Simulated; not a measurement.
# TiTlB8: a trial structure relaxed, part 2 of 4

Where does this trial cell of TiTlB8 go when cell and atoms are let free?

DFT PBE+D3(BJ), scalar-relativistic, plane waves, PAW.

## (3) Rough relaxation on the coarse mesh

The input, input.yaml:

```yaml
crystal:
  lattice:
    - [3.08094262, 0.0, 0.0]
    - [-1.54047131, 2.66817458, 0.0]
    - [0.0, 0.0, 12.48065574]
  atoms:
    - { symbol: Ti, position: [0.0, 0.0, 0.0] }
    - { symbol: Tl, position: [0.33333333, 0.66666667, 0.5] }
    - { symbol: B, position: [0.33333333, 0.66666667, 0.87180161] }
    - { symbol: B, position: [0.66666667, 0.33333333, 0.87180161] }
    - { symbol: B, position: [0.33333333, 0.66666667, 0.12819839] }
    - { symbol: B, position: [0.66666667, 0.33333333, 0.12819839] }
    - { symbol: B, position: [0.66666667, 0.33333333, 0.37337782] }
    - { symbol: B, position: [0.0, 0.0, 0.37337782] }
    - { symbol: B, position: [0.66666667, 0.33333333, 0.62662218] }
    - { symbol: B, position: [0.0, 0.0, 0.62662218] }
basis:
  ecutwfc: 420
kpoints:
  mp_grid: { grid: [6, 6, 2] }
hamiltonian:
  xc: pbe
  dispersion: d3bj
scf:
  occupations: { method: gaussian, width: 0.1 }
  lower_state_search: "off"
output:
  forces: true
  stress: true
  eigenvalues: true
relax:
  adjacent_minimum: "off"
  f_tol: 0.04
  max_steps: 70
  cell: { stress_tol: 0.4 }
```

The run is started by

```console
$ dft run input.yaml --threads 1 --pin off --max-ram 2560MiB --backend cpu --events-out ev --progress --plain --runs-dir out
```

The program printed:

```text
Warning: RAYON_NUM_THREADS=1 ignored (pool sized by the plan → 1); use --threads N
Engine: dft, aarch64-unknown-linux-gnu
Pseudopotentials: kind: paw
Pseudopotential: Ti, paw, valence charge 12, recommended cutoff 420 eV (normal), Ti.paw
Pseudopotential: Tl, paw, valence charge 13, recommended cutoff 420 eV (normal), Tl.paw
Pseudopotential: B, paw, valence charge 3, recommended cutoff 420 eV (normal), B.paw
Functional definition: PBE
  parameter kappa = 0.804
  parameter beta = 0.06672455060314922
  exchange = pbe_x(kappa = kappa, mu = beta*pi^2/3)
  correlation = pbe_c(beta = beta)
Crystal: 10 atoms, lattice volume = 102.597 Å³
Basis set: ecut = 420 eV, 2009 PW (Γ), exchange–correlation on 48×48×180 points (8 copies of the dense FFT grid, shifted against one another)
Bands: 35, of which v1, the nominal top of the filled ones, is band 25 counted from 1 (24 counted from 0)
Symmetry: 12 space group operations
Space group: P-6m2 (ITA 187), of the structure as read, at distance tolerance 4.7e-5 Å
k-points: 14 of 72 (time reversal used)
Non-local potential: Ti, projectors of the file, l = 0: 3, l = 1: 2, l = 2: 3, l = 3: 1
Non-local potential: Tl, projectors of the file, l = 0: 2, l = 1: 2, l = 2: 2, l = 3: 1
Non-local potential: B, projectors of the file, l = 0: 2, l = 1: 2, l = 2: 1
PAW form: soft (Blöchl's): semilocal exchange-correlation on the pseudo side does not see the compensation charge
PAW one-centre angular grid: Ti, 590 points (default); XC on 64 Gauss nodes
PAW one-centre angular grid: Tl, 590 points (default); XC on 64 Gauss nodes
PAW one-centre angular grid: B, 110 points (default); XC on 64 Gauss nodes
Initial density: superposition of atomic densities (neutral atoms: chi_scale 0, normalization atom), corrected by the library's trained network
Initial wavefunctions: pseudopotential atomic-orbital guess
Functional: x = pbe(κ = 0.804, μ = 0.2195149727645171), c = pbe(β = 0.06672455060314922)
SCF iter   1: F=—  HF=-15186.920559 eV  |F-HF|=—  |Δ(HF+E_count)|=         —  Δρ=1.75e-2  dr2=4.70e0  ethr=1.77e-3  ⟨swp⟩=6.9  Hψ=2309  notcnv=0  defer=3
preconditioner: auto → Resta (q_TF=auto, 2.412 Å⁻¹)  ε∞=6.2  [insulator: Δε(μ)=0.117 eV  Ē_g=10.326 eV  σ=0.100 eV  W_gap=0.59  n_scr=26 (ndim 8)  ℏωp=23.5 eV  f_vac=0.000  D(μ)=4.51/eV (n_scr^D=52)  ε∞_Penn≈6.2]
SCF iter   2: F=—  HF=-15186.750382 eV  |F-HF|=—  |Δ(HF+E_count)|=   1.70e-1  Δρ=6.85e-3  dr2=3.74e-1  ethr=1.77e-3  ⟨swp⟩=1.9  Hψ=640  notcnv=0  defer=18
preconditioner: auto → Kerker (q_TF=auto, 2.412 Å⁻¹)  [metal: Δε(μ)=0.063 eV  Ē_g=10.420 eV  σ=0.100 eV  W_gap=0.33  n_scr=26 (ndim 8)  ℏωp=23.5 eV  f_vac=0.000  D(μ)=5.73/eV (n_scr^D=66)]
SCF iter   3: F=—  HF=-15186.720444 eV  |F-HF|=—  |Δ(HF+E_count)|=   2.99e-2  Δρ=3.50e-3  dr2=1.06e-1  ethr=7.64e-4  ⟨swp⟩=1.1  Hψ=444  notcnv=0  defer=40
SCF iter   4: F=—  HF=-15186.712084 eV  |F-HF|=—  |Δ(HF+E_count)|=   8.36e-3  Δρ=9.59e-4  dr2=4.88e-3  ethr=2.17e-4  ⟨swp⟩=1.3  Hψ=446  notcnv=0  defer=40
SCF iter   5: F=—  HF=-15186.711861 eV  |F-HF|=—  |Δ(HF+E_count)|=   2.23e-4  Δρ=2.86e-4  dr2=3.70e-4  ethr=9.96e-6  ⟨swp⟩=1.2  Hψ=590  notcnv=0  defer=45
SCF iter   6: F=—  HF=-15186.711847 eV  |F-HF|=—  |Δ(HF+E_count)|=   1.41e-5  Δρ=7.09e-5  dr2=1.68e-5  ethr=7.55e-7  ⟨swp⟩=2.6  Hψ=667  notcnv=0  defer=45
SCF iter   7: F=—  HF=-15186.711821 eV  |F-HF|=—  |Δ(HF+E_count)|=   2.63e-5  Δρ=1.90e-5  dr2=9.95e-7  ethr=3.42e-8  ⟨swp⟩=1.3  Hψ=479  notcnv=0  defer=46
SCF iter   8: F=—  HF=-15186.711821 eV  |F-HF|=—  |Δ(HF+E_count)|=   1.56e-7  Δρ=5.70e-6  dr2=1.36e-7  ethr=2.04e-10  ⟨swp⟩=11.6  Hψ=2350  notcnv=0
SCF iter   9: F=-15186.711821 eV  HF=-15186.711821 eV  |F-HF|=4.99e-9  |Δ(HF+E_count)|=   1.16e-8  Δρ=1.64e-6  dr2=1.01e-8  ethr=2.04e-10  ⟨swp⟩=3.9  Hψ=1280  notcnv=0
SCF 1 converged in 9 iterations: F = -15186.711821 eV  dr2 = 1.01e-8
relax step   1: F+E_penalty+E_count = -15186.71182103 eV  Δ(F+E_penalty+E_count) = +0.000e0 eV  max|allowed force component| = 2.997e0 eV/Å  Δτ_max = 0.0000 Å  P = +7.454 GPa  Ω = 102.597 Å³  (9 SCF iters, dr2 threshold 1.00e-7 eV, accepted)
Crystal: 10 atoms, lattice volume = 103.302 Å³
Initial density: handed on by an earlier stage of this run
Initial wavefunctions: those handed on with the density
iter 1 solved again at ethr=2.38e-3 eV; its pass at ethr=3.10e-3 eV (dr2=1.17e0 eV) is discarded
SCF iter   1: F=—  HF=-15188.495113 eV  |F-HF|=—  |Δ(HF+E_count)|=         —  Δρ=2.62e-2  dr2=1.17e0  ethr=2.38e-3  ⟨swp⟩=1.4  Hψ=2710  notcnv=0
preconditioner: auto → Resta (q_TF=auto, 2.409 Å⁻¹)  ε∞=6.2  [insulator: Δε(μ)=0.109 eV  Ē_g=10.231 eV  σ=0.100 eV  W_gap=0.56  n_scr=26 (ndim 8)  ℏωp=23.4 eV  f_vac=0.000  D(μ)=4.25/eV (n_scr^D=40)  ε∞_Penn≈6.2]
SCF iter   2: F=—  HF=-15188.324392 eV  |F-HF|=—  |Δ(HF+E_count)|=   1.71e-1  Δρ=1.30e-2  dr2=2.24e-1  ethr=2.38e-3  ⟨swp⟩=2.1  Hψ=582  notcnv=0
preconditioner: auto → Kerker (q_TF=auto, 2.409 Å⁻¹)  [metal: Δε(μ)=0.065 eV  Ē_g=10.205 eV  σ=0.100 eV  W_gap=0.35  n_scr=26 (ndim 8)  ℏωp=23.4 eV  f_vac=0.000  D(μ)=4.96/eV (n_scr^D=52)]
SCF iter   3: F=—  HF=-15188.279896 eV  |F-HF|=—  |Δ(HF+E_count)|=   4.45e-2  Δρ=1.83e-3  dr2=8.59e-3  ethr=4.56e-4  ⟨swp⟩=2.0  Hψ=742  notcnv=0  defer=22
SCF iter   4: F=—  HF=-15188.279304 eV  |F-HF|=—  |Δ(HF+E_count)|=   5.92e-4  Δρ=3.88e-4  dr2=4.70e-4  ethr=1.75e-5  ⟨swp⟩=1.3  Hψ=517  notcnv=0  defer=22
SCF iter   5: F=—  HF=-15188.279249 eV  |F-HF|=—  |Δ(HF+E_count)|=   5.50e-5  Δρ=1.47e-4  dr2=1.10e-4  ethr=9.59e-7  ⟨swp⟩=1.9  Hψ=527  notcnv=0  defer=22
SCF iter   6: F=—  HF=-15188.279243 eV  |F-HF|=—  |Δ(HF+E_count)|=   6.48e-6  Δρ=4.91e-5  dr2=5.81e-6  ethr=2.25e-7  ⟨swp⟩=2.1  Hψ=549  notcnv=0  defer=22
SCF iter   7: F=-15188.279243 eV  HF=-15188.279243 eV  |F-HF|=3.30e-9  |Δ(HF+E_count)|=   5.64e-7  Δρ=1.52e-5  dr2=4.06e-7  ethr=2.04e-9  ⟨swp⟩=8.4  Hψ=2179  notcnv=0
SCF 2 converged in 7 iterations: F = -15188.279243 eV  dr2 = 4.06e-7
relax step   2: F+E_penalty+E_count = -15188.27924323 eV  Δ(F+E_penalty+E_count) = -1.567e0 eV  max|allowed force component| = 1.823e0 eV/Å  Δτ_max = 0.1948 Å  P = -0.300 GPa  Ω = 103.302 Å³  energy of the carried Pulay correction = -9.640e-4 eV  (7 SCF iters, dr2 threshold 1.00e-6 eV, accepted)
Crystal: 10 atoms, lattice volume = 99.869 Å³
Basis set: ecut = 420 eV, 1925 PW (Γ), exchange–correlation on 48×48×180 points (8 copies of the dense FFT grid, shifted against one another)
iter 1 solved again at ethr=1.33e-3 eV; its pass at ethr=3.10e-3 eV (dr2=6.50e-1 eV) is discarded
SCF iter   1: F=—  HF=-15189.480400 eV  |F-HF|=—  |Δ(HF+E_count)|=         —  Δρ=2.38e-2  dr2=6.51e-1  ethr=1.33e-3  ⟨swp⟩=1.4  Hψ=2909  notcnv=0
preconditioner: auto → Resta (q_TF=auto, 2.423 Å⁻¹)  ε∞=6.5  [insulator: Δε(μ)=0.166 eV  Ē_g=10.169 eV  σ=0.100 eV  W_gap=0.75  n_scr=26 (ndim 8)  ℏωp=23.8 eV  f_vac=0.000  D(μ)=1.98/eV (n_scr^D=6)  ε∞_Penn≈6.5]
SCF iter   2: F=—  HF=-15189.359599 eV  |F-HF|=—  |Δ(HF+E_count)|=   1.21e-1  Δρ=1.20e-2  dr2=1.42e-1  ethr=1.33e-3  ⟨swp⟩=2.1  Hψ=666  notcnv=0
SCF iter   3: F=—  HF=-15189.329397 eV  |F-HF|=—  |Δ(HF+E_count)|=   3.02e-2  Δρ=1.61e-3  dr2=2.56e-3  ethr=2.90e-4  ⟨swp⟩=2.1  Hψ=740  notcnv=0
SCF iter   4: F=—  HF=-15189.329278 eV  |F-HF|=—  |Δ(HF+E_count)|=   1.19e-4  Δρ=3.90e-4  dr2=1.91e-4  ethr=5.23e-6  ⟨swp⟩=2.0  Hψ=683  notcnv=0
SCF iter   5: F=—  HF=-15189.329293 eV  |F-HF|=—  |Δ(HF+E_count)|=   1.49e-5  Δρ=7.12e-5  dr2=9.71e-6  ethr=3.91e-7  ⟨swp⟩=2.6  Hψ=664  notcnv=0
SCF iter   6: F=-15189.329296 eV  HF=-15189.329296 eV  |F-HF|=6.80e-8  |Δ(HF+E_count)|=   3.35e-6  Δρ=1.89e-5  dr2=3.87e-7  ethr=2.04e-9  ⟨swp⟩=6.7  Hψ=2107  notcnv=0
SCF 3 converged in 6 iterations: F = -15189.329296 eV  dr2 = 3.87e-7
relax step   3: F+E_penalty+E_count = -15189.32929625 eV  Δ(F+E_penalty+E_count) = -1.050e0 eV  max|allowed force component| = 1.552e0 eV/Å  Δτ_max = 0.1948 Å  P = -1.026 GPa  Ω = 99.869 Å³  energy of the carried Pulay correction = +3.794e-3 eV  (6 SCF iters, dr2 threshold 1.00e-6 eV, accepted)
[... from here on, the SCF cycles and remarks between the steps are left out ...]
relax step   4: F+E_penalty+E_count = -15190.27566383 eV  Δ(F+E_penalty+E_count) = -9.464e-1 eV  max|allowed force component| = 1.421e0 eV/Å  Δτ_max = 0.1949 Å  P = -2.049 GPa  Ω = 96.534 Å³  energy of the carried Pulay correction = +8.571e-3 eV  (6 SCF iters, dr2 threshold 1.00e-6 eV, accepted)
relax step   5: F+E_penalty+E_count = -15191.02400326 eV  Δ(F+E_penalty+E_count) = -7.483e-1 eV  max|allowed force component| = 9.242e-1 eV/Å  Δτ_max = 0.1929 Å  P = +0.807 GPa  Ω = 92.571 Å³  energy of the carried Pulay correction = +1.446e-2 eV  (7 SCF iters, dr2 threshold 1.00e-6 eV, accepted)
relax step   6: F+E_penalty+E_count = -15191.32722307 eV  Δ(F+E_penalty+E_count) = -3.032e-1 eV  max|allowed force component| = 2.205e-1 eV/Å  Δτ_max = 0.2000 Å  P = +2.746 GPa  Ω = 92.235 Å³  energy of the carried Pulay correction = +1.497e-2 eV  (6 SCF iters, dr2 threshold 1.00e-6 eV, accepted)
relax step   7: F+E_penalty+E_count = -15191.48000723 eV  Δ(F+E_penalty+E_count) = -1.528e-1 eV  max|allowed force component| = 5.438e-1 eV/Å  Δτ_max = 0.1313 Å  P = +1.299 GPa  Ω = 96.584 Å³  energy of the carried Pulay correction = +8.498e-3 eV  (8 SCF iters, dr2 threshold 1.00e-6 eV, accepted)
relax step   8: F+E_penalty+E_count = -15191.52521834 eV  Δ(F+E_penalty+E_count) = -4.521e-2 eV  max|allowed force component| = 4.279e-1 eV/Å  Δτ_max = 0.0733 Å  P = -0.271 GPa  Ω = 97.509 Å³  energy of the carried Pulay correction = +7.158e-3 eV  (6 SCF iters, dr2 threshold 1.00e-6 eV, accepted)
relax step   9: F+E_penalty+E_count = -15191.54795967 eV  Δ(F+E_penalty+E_count) = -2.274e-2 eV  max|allowed force component| = 1.407e-1 eV/Å  Δτ_max = 0.0757 Å  P = +0.768 GPa  Ω = 96.317 Å³  energy of the carried Pulay correction = +8.888e-3 eV  (7 SCF iters, dr2 threshold 1.00e-6 eV, accepted)
relax step  10: F+E_penalty+E_count = -15191.55425059 eV  Δ(F+E_penalty+E_count) = -6.291e-3 eV  max|allowed force component| = 4.647e-3 eV/Å  Δτ_max = 0.0224 Å  P = +0.061 GPa  Ω = 96.865 Å³  energy of the carried Pulay correction = +8.090e-3 eV  (6 SCF iters, dr2 threshold 1.00e-6 eV, accepted)
Initial wavefunctions: pseudopotential atomic-orbital guess (no wavefunctions were taken with the density)
iter 1 solved again at ethr=4.60e-8 eV; its pass at ethr=3.10e-3 eV (dr2=2.25e-5 eV) is discarded
SCF iter   1: F=—  HF=-15191.548555 eV  |F-HF|=—  |Δ(HF+E_count)|=         —  Δρ=1.29e-4  dr2=2.09e-6  ethr=4.60e-8  ⟨swp⟩=3.1  Hψ=3341  notcnv=0
preconditioner: auto → Kerker (q_TF=auto, 2.435 Å⁻¹)  [metal: Δε(μ)=0.124 eV  Ē_g=10.137 eV  σ=0.100 eV  W_gap=0.48  n_scr=14 (ndim 8)  ℏωp=24.2 eV  f_vac=0.000  D(μ)=2.18/eV (n_scr^D=6)]
SCF iter   2: F=—  HF=-15191.548553 eV  |F-HF|=—  |Δ(HF+E_count)|=   2.21e-6  Δρ=6.90e-5  dr2=5.59e-7  ethr=4.27e-9  ⟨swp⟩=2.1  Hψ=775  notcnv=0
SCF iter   3: F=—  HF=-15191.548556 eV  |F-HF|=—  |Δ(HF+E_count)|=   2.95e-6  Δρ=5.19e-6  dr2=2.01e-8  ethr=1.14e-9  ⟨swp⟩=2.0  Hψ=739  notcnv=0
iter 4 did not close the SCF: its close was put off for the readings that it lacked (scf_convergence_deferred on its scf_iter line)
SCF iter   4: F=-15191.548556 eV  HF=-15191.548556 eV  |F-HF|=1.79e-9  |Δ(HF+E_count)|=   1.15e-8  Δρ=5.78e-7  dr2=1.94e-9  ethr=4.10e-11  ⟨swp⟩=1.4  Hψ=618  notcnv=0
iter 5 did not close the SCF: its close was put off for the readings that it lacked (scf_convergence_deferred on its scf_iter line)
SCF iter   5: F=-15191.548556 eV  HF=-15191.548556 eV  |F-HF|=3.09e-11  |Δ(HF+E_count)|=  1.86e-10  Δρ=1.44e-7  dr2=4.54e-11  ethr=3.96e-12  ⟨swp⟩=1.1  Hψ=491  notcnv=0
SCF iter   6: F=-15191.548556 eV  HF=-15191.548556 eV  |F-HF|=9.09e-12  |Δ(HF+E_count)|=  5.46e-12  Δρ=3.13e-8  dr2=4.07e-12  ethr=1.00e-12  ⟨swp⟩=2.0  Hψ=1219  notcnv=0
SCF 11 converged in 6 iterations: F = -15191.548556 eV  dr2 = 4.07e-12
relax step  11: F+E_penalty+E_count = -15191.54855576 eV  Δ(F+E_penalty+E_count) = +5.695e-3 eV  max|allowed force component| = 4.235e-3 eV/Å  Δτ_max = 0.0000 Å  P = -0.032 GPa  Ω = 96.865 Å³  stress off target by 1.53e-1 GPa  SCF on the basis re-selected at this cell (its energy is not comparable with the rows above)  (6 SCF iters)
basis re-selected at this cell: Δ(F+E_penalty+E_count) = +5.695e-3 eV, ΔP = -0.093 GPa vs the last step (what re-selecting the basis moved, of the pressure what is left beyond the Pulay correction that the steps carried, after the strain that the cell walked since its last selection, with what the two solves' SCF thresholds leave and, on support functions, any second-order correction that the steps lacked; it is no measure of the basis error at this ecutwfc). This SCF's stress stands 1.53e-1 GPa from its target on what of the cell is left free (relax.cell.stress_tol is 4.00e-1 GPa) and its largest allowed force component is 4.24e-3 eV/Å (relax.f_tol is 4.00e-2 eV/Å): within both
SCF converged after 6 iterations
Free energy (F): -15191.548556 eV
Harris-Foulkes:  -15191.548556 eV  (|F-HF|=9.09e-12)
Internal energy: -15191.537661 eV  (E = F + TS)
E sigma→0 (E₀):  -15191.543108 eV
Entropy (-TS):   -0.010895 eV (-1.089 meV/atom)
Fermi energy:    10.869426 eV
--- Per-component energies (eV) ---
  E_band       = -47.162733
  E_kinetic    = 991.301073
  E_local      = -2439.691329  (includes V_loc(G=0)·N_el)
  E_nonlocal   = 420.969347
  E_hartree    = 1007.768153
  E_xc         = -585.496881
  E_vxc        = -569.731519  (∫ρ·V_xc dr)
  E_paw        = -11840.904837  (= ΣΔE_a)
  E_vpaw       = -465.546746  (= ΣTr[D̂ρ^β])
  E_aug_tail   = 0.000141  (compensation charges beyond the density's cutoff)
  E_ewald      = -2742.663288
  E_disp       = -2.820041  (pairwise vdW)
  E_smearing   = -0.010895  (= −TS)
  E_closure    = 0.000000  (closes the sum)
  Σ components = -15191.548556   (vs F -15191.548556, Δ=0.00e0)
--- Forces (eV/Å), atoms counted from 1 ---
  atom   1  Ti    -0.00000000     0.00000000    -0.00000000
  atom   2  Tl    -0.00000000     0.00000000    -0.00000000
  atom   3  B     -0.00000000     0.00000000     0.00423522
  atom   4  B      0.00000000    -0.00000000    -0.00187377
  atom   5  B     -0.00000000     0.00000000    -0.00423522
  atom   6  B      0.00000000    -0.00000000     0.00187377
  atom   7  B     -0.00000000     0.00000000    -0.00119532
  atom   8  B      0.00000000    -0.00000000     0.00239450
  atom   9  B     -0.00000000     0.00000000     0.00119532
  atom  10  B      0.00000000    -0.00000000    -0.00239450
  max |Σ_I F_I| component: 2.04e-16 eV/Å
--- Stress (GPa, compression-positive) ---
        0.028367       0.000000      -0.000000
       -0.000000       0.028367       0.000000
       -0.000000       0.000000      -0.152923
  P = ⅓ Tr σ = -0.0321 GPa (-0.321 kbar)
--- Band table (eV; the first three rows and the last of 14) ---
  k-point 0: bands = ["-45.6163", "-22.0565", "-21.7002", "-21.7002", "-2.3692", "-1.7742", "-1.6922", "-1.1677", "-1.1677", "-0.3280", "-0.3280", "-0.2775", "1.5818", "2.1390", "6.1930", "6.1997", "9.1119", "9.1119", "10.5441", "10.8929", "10.8929", "11.6531", "11.6531", "12.0715", "12.0715", "12.2055", "12.5894", "12.5894", "14.3125", "14.3125", "14.8092", "17.1825", "17.4717", "17.9916", "17.9916"]
  k-point 1: bands = ["-45.6163", "-22.0565", "-21.7002", "-21.7002", "-2.3209", "-1.8999", "-1.6820", "-1.1677", "-1.1677", "-0.3280", "-0.3280", "0.2433", "0.5471", "3.2530", "4.5337", "8.0503", "9.1118", "9.1118", "9.2790", "10.8943", "10.8943", "11.6548", "11.6548", "12.0603", "12.0603", "12.5992", "12.5992", "12.9486", "14.3125", "14.3125", "14.7785", "16.7738", "17.8236", "17.9911", "17.9911"]
  k-point 2: bands = ["-45.6021", "-22.0348", "-21.8084", "-21.7244", "-1.8681", "-1.4756", "-1.3575", "-1.1310", "-0.9038", "-0.5677", "-0.3718", "0.2429", "2.0187", "2.6555", "6.5667", "6.6436", "7.7049", "8.4572", "8.9602", "9.1760", "10.0899", "10.6262", "10.8987", "11.3734", "11.5349", "12.3321", "12.9430", "13.6396", "13.7062", "13.8087", "14.8410", "16.7711", "17.0820", "17.7805", "18.4829"]
  k-point 13: bands = ["-45.5520", "-21.9984", "-21.9885", "-21.9582", "-0.9382", "-0.9207", "-0.9131", "-0.8949", "-0.4283", "2.5131", "2.6366", "3.2313", "3.2461", "3.8864", "4.1698", "5.4358", "5.5086", "6.2812", "6.4060", "6.4370", "6.8249", "8.7832", "9.3734", "9.5404", "10.0210", "10.8738", "12.0815", "12.6781", "12.9957", "13.4164", "13.6113", "15.3225", "15.5123", "16.1027", "17.0413"]
--- Relaxed structure (10 steps of the walk, 10 accepted, 1 SCFs on fresh bases) ---
  F+E_penalty+E_count = -15191.54855576 eV   max|allowed force component| = 4.235e-3 eV/Å   (the final SCF, on the basis selected at the relaxed cell)
  cell:  # Å, volume = 96.8646 Å³
    - [3.028196582922646, 5.0296982405409354e-34, 2.269969903779766e-18]
    - [-1.514098291461323, 2.622495168464242, -1.1349849518898836e-18]
    - [9.195469174551668e-18, -2.7384082769450163e-33, 12.197373248626153]
  atoms:
    - { symbol: Ti, position: [-3.848773162511497e-17, 1.1102230308290114e-17, 7.800980743115852e-19] }
    - { symbol: Tl, position: [0.3333333333333333, 0.6666666666666666, 0.5] }
    - { symbol: B, position: [0.3333333333333333, 0.6666666666666666, 0.8812398649673252] }
    - { symbol: B, position: [0.6666666666666665, 0.33333333333333337, 0.8683279223778455] }
    - { symbol: B, position: [0.3333333333333333, 0.6666666666666666, 0.11876013503267509] }
    - { symbol: B, position: [0.6666666666666665, 0.33333333333333337, 0.1316720776221546] }
    - { symbol: B, position: [0.6666666666666665, 0.33333333333333337, 0.2846800615078337] }
    - { symbol: B, position: [-3.270732952872133e-17, 1.1102230308290111e-17, 0.2962616811285175] }
    - { symbol: B, position: [0.6666666666666665, 0.33333333333333337, 0.7153199384921665] }
    - { symbol: B, position: [-4.42681337215086e-17, 1.1102230308290111e-17, 0.7037383188714827] }
```

Wall time 1.8 min (1 thread of Arm Neoverse N1, shared host); peak memory 0.36 GiB.

Relaxation path:

| step | energy from step 1 (eV/cell) | largest force component (eV/Å) | pressure (GPa) | volume (Å³) |
| --- | --- | --- | --- | --- |
| 1 | 0.0000 | 2.9969 | 7.45 | 102.60 |
| 2 | -1.5674 | 1.8229 | -0.30 | 103.30 |
| 3 | -2.6175 | 1.5516 | -1.03 | 99.87 |
| 4 | -3.5638 | 1.4208 | -2.05 | 96.53 |
| 5 | -4.3122 | 0.9242 | 0.81 | 92.57 |
| 6 | -4.6154 | 0.2205 | 2.75 | 92.23 |
| 7 | -4.7682 | 0.5438 | 1.30 | 96.58 |
| 8 | -4.8134 | 0.4279 | -0.27 | 97.51 |
| 9 | -4.8361 | 0.1407 | 0.77 | 96.32 |
| 10 | -4.8424 | 0.0046 | 0.06 | 96.86 |
| 11 | -4.8367 | 0.0042 | -0.03 | 96.86 |

Step 1 is the start. Step 11 repeats the geometry before it on a plane-wave basis chosen anew for that cell, so its energy need not be comparable with the rows above.

|  | before | after | change |
| --- | --- | --- | --- |
| a (Å) | 3.081 | 3.028 | -1.7 % |
| b (Å) | 3.081 | 3.028 | -1.7 % |
| c (Å) | 12.481 | 12.197 | -2.3 % |
| volume (Å³/atom) | 10.26 | 9.69 | -5.6 % |
| shortest distance (Å) | 1.779 | 1.754 | -1.4 % |
| space group (0.01 Å) | P-6m2 | P-6m2 | same |

Forces and stress were held to the start's 12 operations: a distortion of lower symmetry was not tested.

(Continued in part 3 of 4.)
